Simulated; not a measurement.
# NiGe: magnetic order and moments

Aim, for NiGe: relax the cell, then find which magnetic order is lowest.

Method: DFT PBEsol, scalar-relativistic, plane waves, PAW for the base; runs at other levels say so in their headings and inputs.

1 further run of the same task is left out (for a known fault of the program).

### 1 Starting point

Symmetry: R-3m, No. 166, trigonal system. The conventional cell has a = 2.637 Å, b = 2.637 Å, c = 12.920 Å, α = 90.00°, β = 90.00°, γ = 120.00°. Ni (site symmetry -3m) has 6 Ni at 2.64 Å and 6 Ge at 2.64 Å as nearest neighbours. Ge (site symmetry -3m) is surrounded by 6 Ni at 2.64 Å and 6 Ge at 2.64 Å.

Structure file:

```xyz
2
Lattice="1.8649 1.8649 3.7298 1.8649 3.7298 1.8649 3.7298 1.8649 1.8649" Properties=species:S:1:pos:R:3 pbc="T T T"
Ni    0.0000    0.0000    0.0000
Ge    3.7298    3.7298    3.7298
```

This is a hypothetical structure, made by putting the elements on a prototype's sites.

### 2 Quick check of gap, pressure and forces

The input, input.yaml:

```yaml
crystal:
  lattice:
    - [1.8648897864, 1.8648897864, 3.7297795728]
    - [1.8648897864, 3.7297795728, 1.8648897864]
    - [3.7297795728, 1.8648897864, 1.8648897864]
  atoms:
    - { symbol: Ni, position: [0.0, 0.0, 0.0], spin: 1.0 }
    - { symbol: Ge, position: [0.5, 0.5, 0.5] }
basis:
  ecutwfc: 420
kpoints:
  mp_grid: { grid: [6, 6, 6] }
hamiltonian:
  xc: pbesol
scf:
  occupations: { method: gaussian, width: 0.1 }
  lower_state_search: "off"
output:
  forces: true
  stress: true
  eigenvalues: true
  populations: true
magnetization:
  spin_polarized: true
```

Started as:

```sh
$ dft run input.yaml --threads 1 --pin off --max-ram 2560MiB --backend cpu --events-out ev --progress --plain --runs-dir out
```

Output, cut to the lines that bear on the results:

```text
[...]
SCF converged after 19 iterations
Magnetization: -0.0000 μB (16.0000 up, 16.0000 down)
Absolute magnetization: 0.0000 μB (∫|ρ↑−ρ↓|, with the PAW one-centre terms)
Spin contamination: 0.0000 ħ² per cell (⟨S²⟩ above its minimum at these occupations)
Per-site moments (μB) at R_I (Å): [(-5.735559962818144e-6, 1.0879078766564019), (-4.948042508954374e-7, 1.0879078766564019)]
Free energy (F): -10058.419493 eV
[...]
E sigma→0 (E₀):  -10058.416431 eV
Entropy (-TS):   -0.006123 eV (-3.061 meV/atom)
Fermi energy:    15.966529 eV
[...]
--- Forces (eV/Å), atoms counted from 1 ---
  atom   1  Ni    -0.00000000    -0.00000000    -0.00000000
  atom   2  Ge     0.00000000     0.00000000     0.00000000
[...]
--- Stress (GPa, compression-positive) ---
       -1.269665     -10.674747     -10.674747
      -10.674747      -1.269665     -10.674747
      -10.674747     -10.674747      -1.269665
  P = ⅓ Tr σ = -1.2697 GPa (-12.697 kbar)
--- Band table (eV; the first three rows and the last of 64) ---
  k-point 0 ↑: bands = ["-86.5550", "-47.2268", "-47.0113", "-47.0113", "-8.8519", "-8.8519", "-8.8169", "-8.6281", "-8.6281", "1.9667", "11.3424", "11.7539", "14.4827", "14.4827", "15.1332", "15.1332", "16.2947", "28.2263", "28.2263", "33.2187", "33.4218"]
[...]
--- Löwdin populations: 2 sites ---
  site symbol       q [e]    m [muB]
     0     Ni     17.5774    -0.0000
     1     Ge     14.2104    -0.0000
  spilling = 0.006630 (of n_electrons = 32.000000)
```

Wall time 5.7 s (1 thread of Arm Neoverse V1, shared host); peak memory 0.3 GiB.

Site by site:

```csv
atom,Löwdin electrons
Ni1,17.58
Ge2,14.21
```

The Löwdin counts miss 0.21 of the 32 electrons, which the atomic orbitals do not span, so they are no charges.

From the probe: pressure -1.3 GPa, largest force 0.00 eV/Å, gap on this mesh none (metal). The gap decides the next run's mesh: 18×18×18 points.

### 3 Full relaxation

The input, input.yaml:

```yaml
crystal:
  lattice:
    - [1.8648897864, 1.8648897864, 3.7297795728]
    - [1.8648897864, 3.7297795728, 1.8648897864]
    - [3.7297795728, 1.8648897864, 1.8648897864]
  atoms:
    - { symbol: Ni, position: [0.0, 0.0, 0.0] }
    - { symbol: Ge, position: [0.5, 0.5, 0.5] }
basis:
  ecutwfc: 420
kpoints:
  mp_grid: { grid: [18, 18, 18] }
hamiltonian:
  xc: pbesol
scf:
  occupations: { method: gaussian, width: 0.1 }
output:
  forces: true
  stress: true
  eigenvalues: true
relax:
  adjacent_minimum: "off"
  f_tol: 0.01
  max_steps: 80
  cell: { stress_tol: 0.05 }
```

Started as:

```sh
$ dft run input.yaml --threads 1 --pin off --max-ram 2560MiB --backend cpu --events-out ev --progress --plain --runs-dir out
```

Output:

```text
Warning: RAYON_NUM_THREADS=1 ignored (pool sized by the plan → 1); use --threads N
basis.fft_grid_basis auto: the FFT boxes are laid along the combinations [[1, 0, -1], [0, 1, -1], [0, 0, 1]] of the cell's own vectors, 2.637, 2.637 and 4.568 Å long. The dense box has 18×18×32 points. Along the cell's own vectors, as sized, it would have 32×32×32, 3.16 times as many. Of the 12 symmetry operations that the crystal satisfies within crystal.symmetry.tolerance (time reversal apart; of a slab, those that keep its plane) the dense box along the cell's own vectors carries 12, and the one as laid loses 8 of those. basis.fft_grid_basis: typed keeps the cell's own vectors: state it where this run's energies or levels are differenced outside the engine with another run's, or held beside a run that keeps those vectors.
Engine: dft, aarch64-unknown-linux-gnu
Pseudopotentials: kind: paw
Pseudopotential: Ni, paw, valence charge 18, recommended cutoff 420 eV (normal), Ni.paw
Pseudopotential: Ge, paw, valence charge 14, recommended cutoff 420 eV (normal), Ge.paw
Functional definition: PBEsol
  exchange = pbesol_x
  correlation = pbesol_c
Crystal: 2 atoms, lattice volume = 25.943 Å³
Basis set: ecut = 420 eV, 525 PW (Γ), FFT grids on a1−a3, a2−a3, a3, exchange–correlation on 36×36×64 points (8 copies of the dense FFT grid, shifted against one another)
Bands: 20, of which v1, the nominal top of the filled ones, is band 16 counted from 1 (15 counted from 0)
Symmetry: 12 space group operations
Space group: R-3m (ITA 166), of the structure as read, at distance tolerance 3.0e-5 Å
k-points: 580 of 5832
Non-local potential: Ni, projectors of the file, l = 0: 3, l = 1: 2, l = 2: 3, l = 3: 1
Non-local potential: Ge, projectors of the file, l = 0: 2, l = 1: 2, l = 2: 3, l = 3: 1
PAW form: soft (Blöchl's): semilocal exchange-correlation on the pseudo side does not see the compensation charge
PAW frozen core: Ni, regenerated for the run's functional, and the local potential with it (the file was generated under x = pbe(κ = 0.804, μ = 0.2195149727645171), c = pbe(β = 0.06672455060314922))
PAW frozen core: Ge, regenerated for the run's functional, and the local potential with it (the file was generated under x = pbe(κ = 0.804, μ = 0.2195149727645171), c = pbe(β = 0.06672455060314922))
PAW one-centre angular grid: Ni, 590 points (default); XC on 64 Gauss nodes
PAW one-centre angular grid: Ge, 590 points (default); XC on 64 Gauss nodes
Initial density: superposition of atomic densities (neutral atoms: chi_scale 0, normalization atom), corrected by the library's trained network
Initial wavefunctions: pseudopotential atomic-orbital guess
Functional: x = pbesol(κ = 0.804, μ = 0.12345679012345678), c = pbesol(β = 0.046)
SCF iter   1: F=—  HF=-10058.355257 eV  |F-HF|=—  |Δ(HF+E_count)|=         —  Δρ=1.79e-2  dr2=5.81e-2  ethr=1.77e-3  ⟨swp⟩=4.7  Hψ=45285  notcnv=0
preconditioner: auto → none  [metal: Δε(μ)=0.006 eV  Ē_g=17.653 eV  σ=0.100 eV  W_gap=0.03  n_scr=8 (ndim 8)  ℏωp=35.7 eV  f_vac=0.000  D(μ)=1.25/eV (n_scr^D=16)  sad-step TF]
SCF iter   2: F=—  HF=-10058.349957 eV  |F-HF|=—  |Δ(HF+E_count)|=   5.30e-3  Δρ=7.02e-3  dr2=1.21e-2  ethr=1.81e-4  ⟨swp⟩=1.9  Hψ=17374  notcnv=0  defer=2
SCF iter   3: F=—  HF=-10058.348833 eV  |F-HF|=—  |Δ(HF+E_count)|=   1.12e-3  Δρ=2.06e-3  dr2=6.41e-4  ethr=3.78e-5  ⟨swp⟩=1.0  Hψ=11598  notcnv=0  defer=2
SCF iter   4: F=—  HF=-10058.348721 eV  |F-HF|=—  |Δ(HF+E_count)|=   1.12e-4  Δρ=2.17e-4  dr2=2.06e-6  ethr=2.00e-6  ⟨swp⟩=2.7  Hψ=19650  notcnv=0  defer=2
SCF iter   5: F=—  HF=-10058.348709 eV  |F-HF|=—  |Δ(HF+E_count)|=   1.24e-5  Δρ=5.13e-5  dr2=1.02e-7  ethr=6.43e-9  ⟨swp⟩=2.0  Hψ=20943  notcnv=0  defer=2
SCF iter   6: F=-10058.348709 eV  HF=-10058.348709 eV  |F-HF|=1.28e-8  |Δ(HF+E_count)|=   1.99e-7  Δρ=1.24e-5  dr2=1.01e-8  ethr=3.13e-10  ⟨swp⟩=5.0  Hψ=50944  notcnv=0
SCF 1 converged in 6 iterations: F = -10058.348709 eV  dr2 = 1.01e-8
relax step   1: F+E_penalty+E_count = -10058.34870915 eV  Δ(F+E_penalty+E_count) = +0.000e0 eV  max|allowed force component| = 7.573e-29 eV/Å  Δτ_max = 0.0000 Å  P = -1.481 GPa  Ω = 25.943 Å³  (6 SCF iters, dr2 threshold 1.00e-7 eV, accepted)
Crystal: 2 atoms, lattice volume = 25.743 Å³
Basis set: ecut = 420 eV, 517 PW (Γ), FFT grids on a1−a3, a2−a3, a3, exchange–correlation on 36×36×64 points (8 copies of the dense FFT grid, shifted against one another)
Initial density: handed on by an earlier stage of this run
Initial wavefunctions: those handed on with the density
iter 1 solved again at ethr=3.61e-5 eV; its pass at ethr=3.10e-3 eV (dr2=1.16e-2 eV) is discarded
SCF iter   1: F=—  HF=-10058.584367 eV  |F-HF|=—  |Δ(HF+E_count)|=         —  Δρ=7.86e-3  dr2=1.22e-2  ethr=3.61e-5  ⟨swp⟩=2.0  Hψ=73068  notcnv=0
preconditioner: auto → none  [metal: Δε(μ)=0.004 eV  Ē_g=17.775 eV  σ=0.100 eV  W_gap=0.02  n_scr=8 (ndim 8)  ℏωp=35.9 eV  f_vac=0.000  D(μ)=1.19/eV (n_scr^D=14)]
SCF iter   2: F=—  HF=-10058.581724 eV  |F-HF|=—  |Δ(HF+E_count)|=   2.64e-3  Δρ=3.53e-3  dr2=2.20e-3  ethr=3.61e-5  ⟨swp⟩=1.0  Hψ=11600  notcnv=0
SCF iter   3: F=—  HF=-10058.581321 eV  |F-HF|=—  |Δ(HF+E_count)|=   4.03e-4  Δρ=3.25e-4  dr2=1.24e-5  ethr=6.89e-6  ⟨swp⟩=2.0  Hψ=14926  notcnv=0
SCF iter   4: F=—  HF=-10058.581302 eV  |F-HF|=—  |Δ(HF+E_count)|=   1.81e-5  Δρ=1.18e-4  dr2=1.64e-6  ethr=3.88e-8  ⟨swp⟩=2.0  Hψ=20954  notcnv=0
SCF iter   5: F=—  HF=-10058.581303 eV  |F-HF|=—  |Δ(HF+E_count)|=   5.23e-8  Δρ=5.48e-5  dr2=4.98e-7  ethr=5.11e-9  ⟨swp⟩=2.0  Hψ=20285  notcnv=0
SCF iter   6: F=-10058.581302 eV  HF=-10058.581302 eV  |F-HF|=3.69e-8  |Δ(HF+E_count)|=   1.58e-7  Δρ=9.97e-6  dr2=3.56e-8  ethr=6.25e-10  ⟨swp⟩=6.7  Hψ=60509  notcnv=0
SCF 2 converged in 6 iterations: F = -10058.581302 eV  dr2 = 3.56e-8
relax step   2: F+E_penalty+E_count = -10058.58130232 eV  Δ(F+E_penalty+E_count) = -2.326e-1 eV  max|allowed force component| = 9.466e-30 eV/Å  Δτ_max = 0.0000 Å  P = -2.338 GPa  Ω = 25.743 Å³  energy of the carried Pulay correction = +7.725e-5 eV  (6 SCF iters, dr2 threshold 2.00e-7 eV, accepted)
Crystal: 2 atoms, lattice volume = 24.986 Å³
Basis set: ecut = 420 eV, 493 PW (Γ), FFT grids on a1−a3, a2−a3, a3, exchange–correlation on 36×36×64 points (8 copies of the dense FFT grid, shifted against one another)
iter 1 solved again at ethr=2.65e-5 eV; its pass at ethr=3.10e-3 eV (dr2=8.49e-3 eV) is discarded
SCF iter   1: F=—  HF=-10058.714941 eV  |F-HF|=—  |Δ(HF+E_count)|=         —  Δρ=6.48e-3  dr2=8.90e-3  ethr=2.65e-5  ⟨swp⟩=2.0  Hψ=77962  notcnv=0
preconditioner: auto → none  [metal: Δε(μ)=0.002 eV  Ē_g=18.031 eV  σ=0.100 eV  W_gap=0.01  n_scr=8 (ndim 8)  ℏωp=36.4 eV  f_vac=0.000  D(μ)=1.10/eV (n_scr^D=8)]
SCF iter   2: F=—  HF=-10058.712956 eV  |F-HF|=—  |Δ(HF+E_count)|=   1.99e-3  Δρ=3.18e-3  dr2=1.70e-3  ethr=2.65e-5  ⟨swp⟩=1.3  Hψ=12228  notcnv=0
SCF iter   3: F=—  HF=-10058.712675 eV  |F-HF|=—  |Δ(HF+E_count)|=   2.80e-4  Δρ=3.97e-4  dr2=1.75e-5  ethr=5.31e-6  ⟨swp⟩=2.1  Hψ=15281  notcnv=0
SCF iter   4: F=—  HF=-10058.712666 eV  |F-HF|=—  |Δ(HF+E_count)|=   8.90e-6  Δρ=1.40e-4  dr2=2.48e-6  ethr=5.48e-8  ⟨swp⟩=2.6  Hψ=22272  notcnv=0
SCF iter   5: F=—  HF=-10058.712666 eV  |F-HF|=—  |Δ(HF+E_count)|=   1.84e-7  Δρ=4.36e-5  dr2=2.22e-7  ethr=7.74e-9  ⟨swp⟩=2.0  Hψ=19845  notcnv=0
SCF iter   6: F=-10058.712666 eV  HF=-10058.712666 eV  |F-HF|=1.78e-8  |Δ(HF+E_count)|=   5.45e-8  Δρ=1.11e-5  dr2=1.87e-8  ethr=6.25e-10  ⟨swp⟩=6.8  Hψ=57587  notcnv=0
SCF 3 converged in 6 iterations: F = -10058.712666 eV  dr2 = 1.87e-8
relax step   3: F+E_penalty+E_count = -10058.71266608 eV  Δ(F+E_penalty+E_count) = -1.314e-1 eV  max|allowed force component| = 1.872e-28 eV/Å  Δτ_max = 0.0000 Å  P = +2.071 GPa  Ω = 24.986 Å³  energy of the carried Pulay correction = +3.178e-4 eV  (6 SCF iters, dr2 threshold 2.00e-7 eV, accepted)
[... 10 lines left out ...]
relax step   4: F+E_penalty+E_count = -10058.75908094 eV  Δ(F+E_penalty+E_count) = -4.641e-2 eV  max|allowed force component| = 5.259e-29 eV/Å  Δτ_max = 0.0000 Å  P = +0.904 GPa  Ω = 25.406 Å³  energy of the carried Pulay correction = +2.108e-4 eV  (6 SCF iters, dr2 threshold 2.00e-7 eV, accepted)
[... 12 lines left out ...]
relax step   5: F+E_penalty+E_count = -10058.75956842 eV  Δ(F+E_penalty+E_count) = -4.875e-4 eV  max|allowed force component| = 7.363e-30 eV/Å  Δτ_max = 0.0000 Å  P = -0.489 GPa  Ω = 25.598 Å³  energy of the carried Pulay correction = +1.530e-4 eV  (6 SCF iters, dr2 threshold 2.00e-7 eV, accepted)
[... 12 lines left out ...]
relax step   6: F+E_penalty+E_count = -10058.75971031 eV  Δ(F+E_penalty+E_count) = -1.419e-4 eV  max|allowed force component| = 2.524e-29 eV/Å  Δτ_max = 0.0000 Å  P = -0.019 GPa  Ω = 25.525 Å³  energy of the carried Pulay correction = +1.744e-4 eV  (6 SCF iters, dr2 threshold 2.00e-7 eV, accepted)
[... 13 lines left out ...]
relax step   7: F+E_penalty+E_count = -10058.76053221 eV  Δ(F+E_penalty+E_count) = -8.219e-4 eV  max|allowed force component| = 2.104e-29 eV/Å  Δτ_max = 0.0000 Å  P = +0.147 GPa  Ω = 25.525 Å³  stress off target by 2.24e-1 GPa  SCF on the basis re-selected at this cell (its energy is not comparable with the rows above)  (8 SCF iters)
[... 14 lines left out ...]
relax step   8: F+E_penalty+E_count = -10058.76055859 eV  Δ(F+E_penalty+E_count) = -2.638e-5 eV  max|allowed force component| = 3.997e-29 eV/Å  Δτ_max = 0.0000 Å  P = +0.008 GPa  Ω = 25.555 Å³  energy of the carried Pulay correction = -9.732e-6 eV  (6 SCF iters, dr2 threshold 1.25e-7 eV, accepted)
iter 1 solved again at ethr=1.23e-8 eV; its pass at ethr=3.10e-3 eV (dr2=3.95e-6 eV) is discarded
SCF iter   1: F=—  HF=-10058.760569 eV  |F-HF|=—  |Δ(HF+E_count)|=         —  Δρ=1.58e-6  dr2=1.24e-10  ethr=1.23e-8  ⟨swp⟩=3.0  Hψ=80660  notcnv=0
eigensolver tolerance schedule: the retry pair's looser diagonalisation over-reported the residual by 31805.34 of it (diagonalisation noise at 0.14 of the residual, at the tolerance the schedule requests for it); recorded, not acted on — ethr = c·dr2/N_el stays at c = 1.0e-1
preconditioner: auto → Kerker (q_TF=auto, 2.832 Å⁻¹)  [metal: Δε(μ)=0.004 eV  Ē_g=17.967 eV  σ=0.100 eV  W_gap=0.02  n_scr=14 (ndim 8)  ℏωp=36.0 eV  f_vac=0.000  D(μ)=1.51/eV (n_scr^D=14)]
SCF iter   2: F=—  HF=-10058.760567 eV  |F-HF|=—  |Δ(HF+E_count)|=   1.94e-6  Δρ=1.11e-6  dr2=1.30e-10  ethr=1.00e-12  ⟨swp⟩=2.6  Hψ=21720  notcnv=0
SCF iter   3: F=—  HF=-10058.760567 eV  |F-HF|=—  |Δ(HF+E_count)|=  3.64e-12  Δρ=2.92e-7  dr2=1.34e-11  ethr=1.00e-12  ⟨swp⟩=2.0  Hψ=18425  notcnv=0
iter 4 did not close the SCF: its close was put off for the readings that it lacked (scf_convergence_deferred on its scf_iter line)
SCF iter   4: F=-10058.760567 eV  HF=-10058.760567 eV  |F-HF|=1.82e-12  |Δ(HF+E_count)|=  5.46e-12  Δρ=1.29e-7  dr2=3.17e-12  ethr=1.00e-12  ⟨swp⟩=1.0  Hψ=11600  notcnv=0
iter 5 did not close the SCF: its close was put off for the readings that it lacked (scf_convergence_deferred on its scf_iter line)
SCF iter   5: F=-10058.760567 eV  HF=-10058.760567 eV  |F-HF|=0.00e0  |Δ(HF+E_count)|=    0.00e0  Δρ=5.57e-8  dr2=9.17e-13  ethr=1.00e-12  ⟨swp⟩=1.0  Hψ=11600  notcnv=0
iter 6 did not close the SCF: its close was put off for the readings that it lacked (scf_convergence_deferred on its scf_iter line)
SCF iter   6: F=-10058.760567 eV  HF=-10058.760567 eV  |F-HF|=1.82e-12  |Δ(HF+E_count)|=    0.00e0  Δρ=1.40e-8  dr2=7.72e-14  ethr=1.00e-12  ⟨swp⟩=1.0  Hψ=11600  notcnv=0
iter 7 did not close the SCF: its close was put off for the readings that it lacked (scf_convergence_deferred on its scf_iter line)
SCF iter   7: F=-10058.760567 eV  HF=-10058.760567 eV  |F-HF|=1.82e-12  |Δ(HF+E_count)|=  1.82e-12  Δρ=4.74e-9  dr2=5.57e-15  ethr=1.00e-12  ⟨swp⟩=1.0  Hψ=11600  notcnv=0
SCF iter   8: F=-10058.760567 eV  HF=-10058.760567 eV  |F-HF|=1.82e-12  |Δ(HF+E_count)|=  1.82e-12  Δρ=2.25e-9  dr2=8.32e-16  ethr=1.00e-12  ⟨swp⟩=2.1  Hψ=34871  notcnv=0
SCF 9 converged in 8 iterations: F = -10058.760567 eV  dr2 = 8.32e-16
relax step   9: F+E_penalty+E_count = -10058.76056705 eV  Δ(F+E_penalty+E_count) = -8.454e-6 eV  max|allowed force component| = 2.104e-29 eV/Å  Δτ_max = 0.0000 Å  P = +0.008 GPa  Ω = 25.555 Å³  stress off target by 1.55e-2 GPa  SCF on the basis re-selected at this cell (its energy is not comparable with the rows above)  (8 SCF iters)
basis re-selected at this cell: Δ(F+E_penalty+E_count) = -8.454e-6 eV, ΔP = -0.000 GPa vs the last step (what re-selecting the basis moved, of the pressure what is left beyond the Pulay correction that the steps carried, after the strain that the cell walked since its last selection, with what the two solves' SCF thresholds leave and, on support functions, any second-order correction that the steps lacked; it is no measure of the basis error at this ecutwfc). This SCF's stress stands 1.55e-2 GPa from its target on what of the cell is left free (relax.cell.stress_tol is 5.00e-2 GPa) and its largest allowed force component is 2.10e-29 eV/Å (relax.f_tol is 1.00e-2 eV/Å): within both
SCF converged after 8 iterations
Free energy (F): -10058.760567 eV
Harris-Foulkes:  -10058.760567 eV  (|F-HF|=1.82e-12)
Internal energy: -10058.752994 eV  (E = F + TS)
E sigma→0 (E₀):  -10058.756781 eV
Entropy (-TS):   -0.007573 eV (-3.786 meV/atom)
Fermi energy:    16.384613 eV
--- Per-component energies (eV) ---
  E_band       = -360.125927
  E_kinetic    = 398.577555
  E_local      = -5621.188996  (includes V_loc(G=0)·N_el)
  E_nonlocal   = 1061.423476
  E_hartree    = 2410.744863
  E_xc         = -160.725241
  E_vxc        = -175.758394  (∫ρ·V_xc dr)
  E_paw        = -3578.439569  (= ΣΔE_a)
  E_vpaw       = -844.670069  (= ΣTr[D̂ρ^β])
  E_aug_tail   = 0.000772  (compensation charges beyond the density's cutoff)
  E_ewald      = -4570.261080
  E_core_change = 1.115225  (= ΣΔE_core)
  E_smearing   = -0.007573  (= −TS)
  E_closure    = -0.000000  (closes the sum)
  Σ components = -10058.760567   (vs F -10058.760567, Δ=0.00e0)
--- Forces (eV/Å), atoms counted from 1 ---
  atom   1  Ni    -0.00000000     0.00000000    -0.00000000
  atom   2  Ge     0.00000000    -0.00000000     0.00000000
  max |Σ_I F_I| component: 2.52e-29 eV/Å
--- Stress (GPa, compression-positive) ---
        0.008230      -0.007227      -0.007227
       -0.007227       0.008230      -0.007227
       -0.007227      -0.007227       0.008230
  P = ⅓ Tr σ = 0.0082 GPa (0.082 kbar)
--- Band table (eV; the first three rows and the last of 580) ---
  k-point 0: bands = ["-86.5699", "-47.3403", "-47.0075", "-47.0075", "-8.4224", "-8.4224", "-8.3430", "-8.2595", "-8.2595", "2.6317", "12.6979", "13.4673", "14.4603", "14.4603", "14.7628", "14.7628", "19.0560", "25.6569", "25.6569", "31.5097"]
  k-point 1: bands = ["-86.5698", "-47.3401", "-47.0088", "-47.0078", "-8.4234", "-8.4178", "-8.3399", "-8.2621", "-8.2600", "2.7135", "12.7056", "13.4042", "14.4566", "14.4876", "14.7470", "14.8886", "19.1090", "24.9735", "25.4705", "30.2431"]
  k-point 2: bands = ["-86.5694", "-47.3397", "-47.0126", "-47.0088", "-8.4267", "-8.4046", "-8.3304", "-8.2695", "-8.2615", "2.9588", "12.6988", "13.3258", "14.3910", "14.5596", "14.7089", "15.2230", "19.2802", "23.3807", "25.0139", "29.1375"]
  k-point 579: bands = ["-86.5699", "-47.3410", "-47.0075", "-47.0075", "-8.4208", "-8.4208", "-8.3350", "-8.2551", "-8.2551", "3.9169", "8.1618", "13.8366", "14.3309", "14.3309", "14.7828", "14.7828", "26.3578", "26.3578", "28.5202", "29.6011"]
--- Relaxed structure (7 steps of the walk, 7 accepted, 2 SCFs on fresh bases) ---
  F+E_penalty+E_count = -10058.76056705 eV   max|allowed force component| = 2.104e-29 eV/Å   (the final SCF, on the basis selected at the relaxed cell)
  cell:  # Å, volume = 25.5554 Å³
    - [1.4939549617288594, 1.4939549617288594, 3.4814675842738825]
    - [1.4939549617288597, 3.481467584273882, 1.4939549617288597]
    - [3.481467584273882, 1.4939549617288597, 1.4939549617288597]
  atoms:
    - { symbol: Ni, position: [6.820329240802242e-34, 3.7275143248233095e-34, -1.3936492951828559e-33] }
    - { symbol: Ge, position: [0.4999999999999998, 0.5, 0.5] }
```

Run time: 3 min. Hardware: 1 thread of Arm Neoverse V1, shared host; peak memory 0.56 GiB.

The steps of the relaxation:

| step | energy from step 1 (eV/cell) | largest force component (eV/Å) | pressure (GPa) | volume (Å³) |
| --- | --- | --- | --- | --- |
| 1 | 0.0000 | 0.0000 | -1.48 | 25.94 |
| 2 | -0.2326 | 0.0000 | -2.34 | 25.74 |
| 3 | -0.3640 | 0.0000 | 2.07 | 24.99 |
| 4 | -0.4104 | 0.0000 | 0.90 | 25.41 |
| 5 | -0.4109 | 0.0000 | -0.49 | 25.60 |
| 6 | -0.4110 | 0.0000 | -0.02 | 25.52 |
| 7 | -0.4118 | 0.0000 | 0.15 | 25.52 |
| 8 | -0.4119 | 0.0000 | 0.01 | 25.56 |
| 9 | -0.4119 | 0.0000 | 0.01 | 25.56 |

Step 1 is the start. Steps 7, 9 each repeat the geometry before them on a plane-wave basis chosen anew, so the energy can jump there without any move.

Lengths and angles in the start's conventional setting:

|  | before | after | change |
| --- | --- | --- | --- |
| a (Å) | 2.637 | 2.811 | +6.6 % |
| b (Å) | 2.637 | 2.811 | +6.6 % |
| c (Å) | 12.920 | 11.205 | -13.3 % |
| volume (Å³/atom) | 12.97 | 12.78 | -1.5 % |
| shortest distance (Å) | 2.637 | 2.474 | -6.2 % |
| space group (0.01 Å) | R-3m | R-3m | same |

Forces and stress were held to the start's 12 operations: a distortion of lower symmetry was not tested.

[end of part 1 of 2]
